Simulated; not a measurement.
# C4H8O (tetrahydrofuran) at wB97X/6-31G(d) (spherical functions)

Aim: the electronic atomisation energy of C4H8O (tetrahydrofuran) at wB97X/6-31G* (spherical functions), from 4 runs. 

Program for the calculation: unnamed code.

47 further runs of the same task are left out: 47 set aside as unsound or not needed. Runs told in other sessions of the task aren't counted.

### 1 The system as given

C4H8O has 13 atoms, charge 0, and is taken as a singlet. SMILES: `C1CCOC1`. The coordinates come from a PBE0-D4/def2-TZVP relaxation. This is one conformer, not always the lowest.

Bond lengths: C1–C2 1.523 Å, C2–C3 1.520 Å, C3–O4 1.420 Å, C1–C5 1.520 Å, O4–C5 1.420 Å, C1–H6 1.091 Å, C1–H7 1.094 Å, C2–H8 1.091 Å, C2–H9 1.094 Å, C3–H10 1.093 Å, C3–H11 1.098 Å, C5–H12 1.093 Å, C5–H13 1.098 Å. Some angles: C1–C2–C3 101.4°, C2–C1–C5 101.4°, C2–C3–O4 106.3°, C3–O4–C5 110.0°, C1–C5–O4 106.3°, C1–C2–H8 113.7°, C1–C2–H9 110.3°, C3–C2–H8 112.8°, C3–C2–H9 110.4°, C2–C1–H6 113.7°.

### 2 A single-point energy at wB97X/6-31G(d) (spherical functions)

The input, run.yaml:

```yaml
crystal:
  periodic: [false, false, false]
  atoms:
    - symbol: C
      position_ang: [-0.782950, 0.641660, 0.343720]
    - symbol: C
      position_ang: [-0.186440, -0.683620, 0.800510]
    - symbol: C
      position_ang: [0.532690, -1.139000, -0.459130]
    - symbol: O
      position_ang: [0.953930, 0.041290, -1.126760]
    - symbol: C
      position_ang: [0.323430, 1.176090, -0.551550]
    - symbol: H
      position_ang: [-1.026680, 1.317900, 1.164350]
    - symbol: H
      position_ang: [-1.693370, 0.467510, -0.236840]
    - symbol: H
      position_ang: [-0.930580, -1.402640, 1.146090]
    - symbol: H
      position_ang: [0.529740, -0.517830, 1.610350]
    - symbol: H
      position_ang: [1.409050, -1.759740, -0.253660]
    - symbol: H
      position_ang: [-0.142230, -1.707370, -1.113280]
    - symbol: H
      position_ang: [-0.045950, 1.819240, -1.354950]
    - symbol: H
      position_ang: [1.059360, 1.746510, 0.031140]
basis:
  gaussian:
    orbitals: 6-31G_st_-spherical.json
total_charge: 0
hamiltonian:
  xc: {name: wB97X}
accuracy: high
output: {orbitals: {seedname: orbitals}}
```

The basis set 6-31G* is read from a file made from the Basis Set Exchange's data (not shown).

Run with:

```console
$ dft run run.yaml --threads 1 --pin off --max-ram 3480MiB --events-out events.jsonl --progress --plain --runs-dir runs
```

The program printed:

```text
Warning: RAYON_NUM_THREADS=1 ignored (pool sized by the plan → 1); use --threads N
Functional definition: wB97X
  name "wB97X"
  parameter omega = 0.3/bohr
  parameter cx = 0.157706
  parameter cx1 = 0.726479
  parameter cx2 = 1.04760
  parameter cx3 = -5.70635
  parameter cx4 = 13.2794
  parameter css1 = -4.33879
  parameter css2 = 18.2308
  parameter css3 = -31.7430
  parameter css4 = 17.2901
  parameter cos1 = 2.37031
  parameter cos2 = -11.3995
  parameter cos3 = 6.58405
  parameter cos4 = -3.78132
  exchange = spin_sum(e_x_unif_sr(omega)*poly(b97_u_x, 1 - cx, cx1, cx2, cx3, cx4)) + cx*exact_x_sr(omega)
      + exact_x_lr(omega)
  correlation = spin_sum(e_c_pw_same_spin*poly(b97_u_same, 1, css1, css2, css3, css4))
      + integral(e_c_pw_opposite_spin*poly(b97_u_opposite, 1, cos1, cos2, cos3, cos4))
2212 factors; integrals over basis functions are off by at most 3.6e-9 eV
358 factors; integrals over basis functions are off by at most 1.3e-9 eV
mean field evaluation 1: about -6320.8843 eV, gradient 3.4e1 eV
mean field evaluation 2: about -6321.8719 eV, gradient 2.9e1 eV
mean field evaluation 4: about -6323.3521 eV, gradient 1.5e0 eV
mean field evaluation 8: about -6323.5938 eV, gradient 1.0e-1 eV
mean field evaluation 16: about -6323.5939 eV, gradient 6.2e-6 eV
mean field -6323.59386440 eV, -232.3877882308 hartree, gradient 3.5e-8 eV, S^2 0.000000; 0 other end points of the search recorded, 0 dependent functions left out
reference -6323.59386217 eV, -232.3877881491 hartree; 20, 20 occupied and 66, 66 virtual orbitals, 2212 factors
Total energy: -6323.59386217 eV, -232.3877881491 hartree
```

It took 16 s on 1 thread of Intel Xeon 6975P-C (Granite Rapids), shared host; peak memory 0.56 GiB.

### 3 The C atom at the same level

The input, in.yaml:

```yaml
crystal:
  periodic: [false, false, false]
  atoms:
    - {symbol: C, position_ang: [0.000000, 0.000000, 0.000000]}
basis:
  gaussian: {orbitals: 6-31G_st_-spherical.json}
accuracy: high
magnetization: {spin_polarized: true, initial_magnetization: 2}
hamiltonian: {xc: {name: wB97X}}
```

The basis set 6-31G* is read from a file made from the Basis Set Exchange's data (not shown).

Run with:

```console
$ dft run in.yaml --threads 1 --pin off --max-ram 3480MiB --events-out events.jsonl --progress --plain --runs-dir runs
```

The program printed, shortened:

```text
Warning: RAYON_NUM_THREADS=1 ignored (pool sized by the plan → 1); use --threads N
[... 2 set-up lines as earlier in the session ...]
[...]
      + exact_x_lr(omega)
[...]
      + integral(e_c_pw_opposite_spin*poly(b97_u_opposite, 1, cos1, cos2, cos3, cos4))
96 factors; integrals over basis functions are off by at most 1.1e-9 eV
55 factors; integrals over basis functions are off by at most 1.7e-9 eV
[...]
mean field -1029.49055229 eV, -37.8330799828 hartree, gradient 4.4e-9 eV, S^2 2.003607; 0 other end points of the search recorded, 0 dependent functions left out
reference -1029.49055193 eV, -37.8330799696 hartree; 4, 2 occupied and 10, 12 virtual orbitals, 96 factors
Total energy: -1029.49055193 eV, -37.8330799696 hartree
```

Wall time 0.62 s (1 thread of Intel Xeon 6975P-C (Granite Rapids), shared host); peak memory 0.14 GiB.

### 4 The H atom

The input, molecule.yaml:

```yaml
crystal:
  periodic: [false, false, false]
  atoms:
    - {symbol: H, position_ang: [0.000000, 0.000000, 0.000000]}
basis:
  gaussian: {orbitals: "6-31G*"}
magnetization: {spin_polarized: true, initial_magnetization: 1}
hamiltonian: {xc: {name: wB97X}}
accuracy: high
```

Run the same way, it converges to -0.49932 Eh (log not shown).

### 5 The O atom at the same level

The input, in.yaml:

```yaml
basis:
  gaussian: {orbitals: 6-31G_st_-spherical.json}
crystal:
  periodic: [false, false, false]
  atoms:
    - {symbol: O, position_ang: [0.000000, 0.000000, 0.000000]}
total_charge: 0
magnetization: {spin_polarized: true, initial_magnetization: 2}
hamiltonian: {xc: {name: wB97X}}
accuracy: high
```

The basis set 6-31G* is read from a file made from the Basis Set Exchange's data (not shown).

Run the same way, it converges to -75.04146 Eh (log not shown).

### 6 Results

At wB97X/6-31G* (spherical functions):

| quantity | value |
| --- | --- |
| molecule: total energy | -232.38779 Eh |
| molecule: HOMO energy | -9.20 eV |
| molecule: LUMO energy | 4.95 eV |
| molecule: HOMO–LUMO gap | 14.15 eV |
| C atom: total energy | -37.83308 Eh |
| C atom: ⟨S²⟩ | 2.004 |
| H atom: total energy | -0.49932 Eh |
| H atom: ⟨S²⟩ | 0.750 |
| O atom: total energy | -75.04146 Eh |
| O atom: ⟨S²⟩ | 2.003 |
| electronic atomisation energy | 54.952 eV |

Taking the molecule apart into free atoms costs 54.95 eV (5302 kJ/mol), before zero-point energy and without spin-orbit coupling.
